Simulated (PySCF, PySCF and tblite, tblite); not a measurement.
# C₅H₁₀Si: a path driven as ring inversion, and NMR exchange, part 2 of 2

PySCF and tblite. Atoms count from 0.

## Step 10: Shieldings, saddle of leg 2: PBE0/pcSseg-1

What the job is given:

```
{"job": {"kind": "nmr", "xc": "PBE0", "basis": "pcSseg-1", "pop": false}, "charge": 0, "multiplicity": 1}
C      1.000303     1.159654    -0.123804
C     -0.252290     1.590962    -0.115379
C     -1.441235     0.765180     0.255273
Si    -1.185027    -0.966135    -0.478370
C      0.560641    -1.400152     0.133760
C      1.516123    -0.196453     0.261553
H      1.784031     1.858797    -0.390506
H     -0.449660     2.614221    -0.409368
H     -2.354769     1.242754    -0.095188
H     -1.516493     0.701132     1.343299
H     -2.170773    -1.931885     0.021814
H     -1.243802    -0.899507    -1.943343
H      1.009988    -2.141735    -0.526618
H      0.473565    -1.887961     1.105994
H      2.409991    -0.384998    -0.339305
H      1.859406    -0.123875     1.300188
```

The log of the run:

```text
coarse grid: 13256 points
cycle   1  E = -485.5403310037  dE =  5.857e-01  |g| = 4.212e-01  |ddm| = 3.562e+00
cycle   2  E = -485.5235643605  dE =  1.677e-02  |g| = 4.940e-01  |ddm| = 8.433e-01
cycle   3  E = -485.5885087699  dE = -6.494e-02  |g| = 3.947e-02  |ddm| = 5.140e-01
cycle   4  E = -485.5888488202  dE = -3.401e-04  |g| = 1.371e-02  |ddm| = 5.845e-02
cycle   5  E = -485.5888798018  dE = -3.098e-05  |g| = 7.927e-03  |ddm| = 1.804e-02
cycle   6  E = -485.5888948858  dE = -1.508e-05  |g| = 1.711e-03  |ddm| = 7.506e-03
cycle   7  E = -485.5888956408  dE = -7.550e-07  |g| = 2.862e-04  |ddm| = 1.814e-03
final grid: 121688 points
cycle   8  E = -485.6249797322  dE = -2.614e-05  |g| = 7.594e-03  |ddm| = 2.536e-02
cycle   9  E = -485.6249716238  dE =  8.108e-06  |g| = 9.445e-03  |ddm| = 1.602e-02
cycle  10  E = -485.6249952074  dE = -2.358e-05  |g| = 3.939e-04  |ddm| = 9.166e-03
cycle  11  E = -485.6249952360  dE = -2.854e-08  |g| = 1.673e-04  |ddm| = 5.259e-04
cycle  12  E = -485.6249952421  dE = -6.170e-09  |g| = 6.135e-05  |ddm| = 1.902e-04
cycle  13  E = -485.6249952430  dE = -8.183e-10  |g| = 2.337e-05  |ddm| = 7.120e-05
converged SCF energy = -485.6249952430

GIAO shielding tensors (ppm)
atom      isotropic    diamagn.    paramagn.     s11        s22        s33       span
  0 C       48.938     255.311    -206.373    -67.913     57.579    157.148    225.061
  1 C       54.040     255.378    -201.338    -57.848     58.915    161.053    218.901
  2 C      177.997     252.658     -74.661    159.451    186.193    188.349     28.898
  3 Si     404.933     879.587    -474.654    382.722    405.060    427.017     44.295
  4 C      185.348     251.691     -66.344    178.055    179.081    198.906     20.851
  5 C      162.696     244.507     -81.811    154.637    160.191    173.259     18.622
  6 H       25.827      30.757      -4.931     23.229     26.285     27.966      4.737
  7 H       25.459      30.801      -5.343     22.376     26.485     27.515      5.139
  8 H       30.180      29.917       0.263     25.723     27.786     37.033     11.310
  9 H       30.321      30.731      -0.410     26.218     27.286     37.460     11.242
 10 H       27.560      28.779      -1.219     24.422     24.915     33.343      8.921
 11 H       27.837      28.879      -1.042     24.454     25.419     33.637      9.183
 12 H       30.708      30.067       0.641     25.256     28.611     38.257     13.001
 13 H       30.748      30.677       0.071     25.462     28.967     37.814     12.352
 14 H       29.224      29.615      -0.392     23.186     28.599     35.886     12.700
 15 H       29.190      29.433      -0.243     24.029     27.740     35.801     11.772
```

Wall time 14 s (1 thread of Arm Neoverse V2, shared host); peak memory 0.82 GiB.

Key values: HOMO -6.86 eV, LUMO 0.63 eV; dipole 0.56 D.

## Step 11: Single-point energy, saddle of leg 1: PBE0/pcSseg-1

What the job is given:

```
{"job": {"kind": "sp", "xc": "PBE0", "basis": "pcSseg-1", "pop": false}, "charge": 0, "multiplicity": 1}
C      1.083227     1.119623     0.130744
C     -0.127005     1.598404    -0.110811
C     -1.421714     0.846479    -0.080984
Si    -1.221791    -1.048126    -0.077856
C      0.634382    -1.312756    -0.360559
C      1.428947    -0.301122     0.466987
H      1.923100     1.802221     0.095521
H     -0.225582     2.653618    -0.341594
H     -2.023463     1.168506    -0.934392
H     -1.977730     1.170664     0.803282
H     -1.619633    -1.605395     1.223031
H     -2.014796    -1.666805    -1.146656
H      0.883087    -1.175832    -1.414200
H      0.944386    -2.323039    -0.092900
H      2.500608    -0.451782     0.309384
H      1.233979    -0.474658     1.531002
```

The log of the run:

```text
coarse grid: 13256 points
cycle   1  E = -485.5430567229  dE =  5.877e-01  |g| = 4.214e-01  |ddm| = 3.551e+00
cycle   2  E = -485.5265714145  dE =  1.649e-02  |g| = 4.938e-01  |ddm| = 8.324e-01
cycle   3  E = -485.5913030017  dE = -6.473e-02  |g| = 3.891e-02  |ddm| = 4.966e-01
cycle   4  E = -485.5916451222  dE = -3.421e-04  |g| = 1.150e-02  |ddm| = 5.620e-02
cycle   5  E = -485.5916721062  dE = -2.698e-05  |g| = 4.882e-03  |ddm| = 1.495e-02
cycle   6  E = -485.5916778992  dE = -5.793e-06  |g| = 8.902e-04  |ddm| = 4.963e-03
final grid: 121688 points
cycle   7  E = -485.6279567043  dE = -2.914e-05  |g| = 7.652e-03  |ddm| = 3.022e-02
cycle   8  E = -485.6279479539  dE =  8.750e-06  |g| = 9.603e-03  |ddm| = 1.574e-02
cycle   9  E = -485.6279721475  dE = -2.419e-05  |g| = 7.331e-04  |ddm| = 9.012e-03
cycle  10  E = -485.6279722486  dE = -1.011e-07  |g| = 3.670e-04  |ddm| = 9.110e-04
cycle  11  E = -485.6279722832  dE = -3.453e-08  |g| = 5.314e-05  |ddm| = 3.523e-04
cycle  12  E = -485.6279722837  dE = -5.648e-10  |g| = 2.232e-05  |ddm| = 6.016e-05
converged SCF energy = -485.6279722837
```

Wall time 6.8 s (1 thread of Arm Neoverse V2, shared host); peak memory 0.6 GiB.

In short: HOMO -7.02 eV, LUMO 0.58 eV; dipole 0.23 D.

**Single-point energy, minimum 1: PBE0/pcSseg-1**

What the job is given:

```
{"job": {"kind": "sp", "xc": "PBE0", "basis": "pcSseg-1", "pop": false}, "charge": 0, "multiplicity": 1}
C      1.070555     1.123125    -0.119669
C     -0.166393     1.573400    -0.277477
C     -1.359212     0.821142     0.214032
Si    -1.217802    -1.010822    -0.304483
C      0.653549    -1.344620    -0.199507
C      1.365095    -0.194310     0.530632
H      1.911973     1.699370    -0.477350
H     -0.342899     2.516095    -0.777292
H     -2.277929     1.284257    -0.140977
H     -1.382315     0.868555     1.306290
H     -1.973910    -1.857575     0.627398
H     -1.709851    -1.199555    -1.673528
H      1.078961    -1.435016    -1.199999
H      0.867862    -2.281605     0.315012
H      2.442581    -0.373054     0.543832
H      1.020601    -0.173324     1.569685
```

The log of the run:

```text
coarse grid: 13256 points
cycle   1  E = -485.5429841228  dE =  5.915e-01  |g| = 4.222e-01  |ddm| = 3.542e+00
cycle   2  E = -485.5255123161  dE =  1.747e-02  |g| = 4.979e-01  |ddm| = 8.341e-01
cycle   3  E = -485.5913421394  dE = -6.583e-02  |g| = 3.937e-02  |ddm| = 5.012e-01
cycle   4  E = -485.5916821773  dE = -3.400e-04  |g| = 1.349e-02  |ddm| = 5.578e-02
cycle   5  E = -485.5917133528  dE = -3.118e-05  |g| = 7.721e-03  |ddm| = 1.921e-02
cycle   6  E = -485.5917282941  dE = -1.494e-05  |g| = 1.812e-03  |ddm| = 7.722e-03
cycle   7  E = -485.5917291249  dE = -8.307e-07  |g| = 2.721e-04  |ddm| = 1.771e-03
final grid: 121688 points
cycle   8  E = -485.6277950127  dE = -3.071e-05  |g| = 7.468e-03  |ddm| = 2.798e-02
cycle   9  E = -485.6277872433  dE =  7.769e-06  |g| = 9.277e-03  |ddm| = 1.500e-02
cycle  10  E = -485.6278098721  dE = -2.263e-05  |g| = 4.540e-04  |ddm| = 8.603e-03
cycle  11  E = -485.6278099079  dE = -3.581e-08  |g| = 2.315e-04  |ddm| = 6.339e-04
cycle  12  E = -485.6278099209  dE = -1.305e-08  |g| = 6.649e-05  |ddm| = 2.468e-04
cycle  13  E = -485.6278099219  dE = -9.961e-10  |g| = 2.341e-05  |ddm| = 7.434e-05
converged SCF energy = -485.6278099219
```

Wall time 7 s (1 thread of Arm Neoverse V2, shared host); peak memory 0.59 GiB.

This run: HOMO -6.89 eV, LUMO 0.45 eV; dipole 0.33 D.

## Step 12: The path in numbers

What the job is given:

```
{"job": {"smiles": "C1=CC[SiH2]CC1", "charge": 0, "mult": 1, "motion": "ring", "what": "6-membered ring", "atoms": [0, 1, 2, 3, 4, 5], "ring": [0, 1, 2, 3, 4, 5], "study": "path", "level": {"kind": "nmr", "xc": "PBE0", "basis": "pcSseg-1"}, "fields": [60, 90, 600], "first": 4, "seed": 929, "kind": "path"}, "charge": 0, "multiplicity": 1}
C      1.058184     1.111684     0.247631
C     -0.146485     1.598359    -0.005008
C     -1.419084     0.839152    -0.224204
Si    -1.228724    -1.036073     0.018971
C      0.600192    -1.304382    -0.400593
C      1.459485    -0.326378     0.398697
H      1.870929     1.814369     0.390037
H     -0.254864     2.675910    -0.074253
H     -1.770230     1.056565    -1.237588
H     -2.181819     1.250933     0.441074
H     -1.496972    -1.416995     1.412482
H     -2.111294    -1.786182    -0.881994
H      0.767383    -1.131135    -1.465190
H      0.927237    -2.323393    -0.192656
H      2.507762    -0.425634     0.099133
H      1.410702    -0.587858     1.462050
```

The log of the run:

```text
stationary points (kcal/mol above the start)
  n  kind          group   xTB      DFT    lowest mode
  0  minimum      C1       0.00     0.00      54.3
  1  saddle       C1       0.05     0.54     -47.6
  2  intermediate C1      -0.54     0.52      84.8
  3  saddle       C1       2.66     2.41    -148.0
  4  minimum      C1      -0.00     0.00      49.8

GFN2-xTB energies: T/K, barrier G, reaction G (kcal/mol), k forward, k back (1/s)
 150.00     2.74    -0.01   6.31e+08    6.1e+08
 200.00     2.82    -0.01   6.87e+09   6.66e+09
 250.00     2.91    -0.01   2.93e+10   2.84e+10
 298.15     3.02    -0.02   7.52e+10   7.31e+10
 350.00     3.14    -0.02   1.56e+11   1.52e+11
 400.00     3.26    -0.02   2.62e+11   2.56e+11
 500.00     3.54    -0.02   5.43e+11    5.3e+11

PBE0/pcSseg-1 + D3(BJ) energies: T/K, barrier G, reaction G (kcal/mol), k forward, k back (1/s)
 150.00     2.49    -0.01   1.45e+09   1.41e+09
 200.00     2.57    -0.01   1.28e+10   1.24e+10
 250.00     2.66    -0.01   4.73e+10    4.6e+10
 298.15     2.77    -0.02    1.1e+11   1.07e+11
 350.00     2.89    -0.02   2.11e+11   2.06e+11
 400.00     3.01    -0.02   3.35e+11   3.27e+11
 500.00     3.29    -0.02   6.38e+11   6.24e+11
```

Barriers by level (kcal/mol; entropies in cal/(mol K)). Zero-point and thermal terms come from xTB in every row. ΔG‡ leaves symmetry out; the rate counts equivalent paths (a factor of 2) and all 2 saddles; effective ΔG‡, where given, is the barrier that would give that rate by Eyring's equation alone:

| level | ΔE‡ | with zero-point | ΔH‡ | ΔS‡ | ΔG‡ (298 K) | ΔE of reaction | k at 298 K (1/s) | effective ΔG‡ |
| --- | --- | --- | --- | --- | --- | --- | --- | --- |
| GFN2-xTB | 2.66 | 2.61 | 2.17 | -2.8 | 3.02 | 0.00 | 7.5e+10 | 2.62 |
| PBE0/pcSseg-1 + D3(BJ) | 2.41 | 2.36 | 1.92 | -2.8 | 2.77 | 0.00 | 1.1e+11 | 2.39 |

Sites that the driver pairs across this motion, and where their lines would merge (no couplings; faster rotations or exchange between molecules can average them sooner):

| nucleus | sites: shielding (ppm) | proton frequency (MHz) | spread (Hz) | coalescence (K) | lines at 298 K |
| --- | --- | --- | --- | --- | --- |
| 1H | H14: 29.16; H15: 29.37 | 60 | 12 | 48 | 1 |
| 1H | H14: 29.16; H15: 29.37 | 90 | 19 | 49 | 1 |
| 1H | H14: 29.16; H15: 29.37 | 600 | 125 | 53 | 1 |
| 1H | H8: 30.16; H9: 30.24 | 60 | 5 | 46 | 1 |
| 1H | H8: 30.16; H9: 30.24 | 90 | 7 | 47 | 1 |
| 1H | H8: 30.16; H9: 30.24 | 600 | 49 | 51 | 1 |

## Step 13: Outcome

The summary covers parts 1 to 2.

| quantity | value |
| --- | --- |
| barrier (PBE0/pcSseg-1 + D3(BJ)) | ΔE‡ 2.4, ΔG‡(298 K) 2.8 kcal/mol |
| barrier (GFN2-xTB) | ΔE‡ 2.7 kcal/mol |
| rate at 298 K | 1.1e+11 s⁻¹ |
| end of the path | the start, renumbered or mirrored |
| coalescence of 1H H14 | 53 K at 600 MHz |

DFT puts the top 2.4 kcal/mol above the start (xTB: 2.7); the rate from the DFT barrier is 1.1e+11 s⁻¹ at 298 K. An error of 1.4 kcal/mol changes that rate tenfold. The 1H lines of H14 and its partners, 125 Hz apart at 600 MHz, merge at 53 K, so by this path alone the exchange at 298 K is fast for them; other paths were not followed.
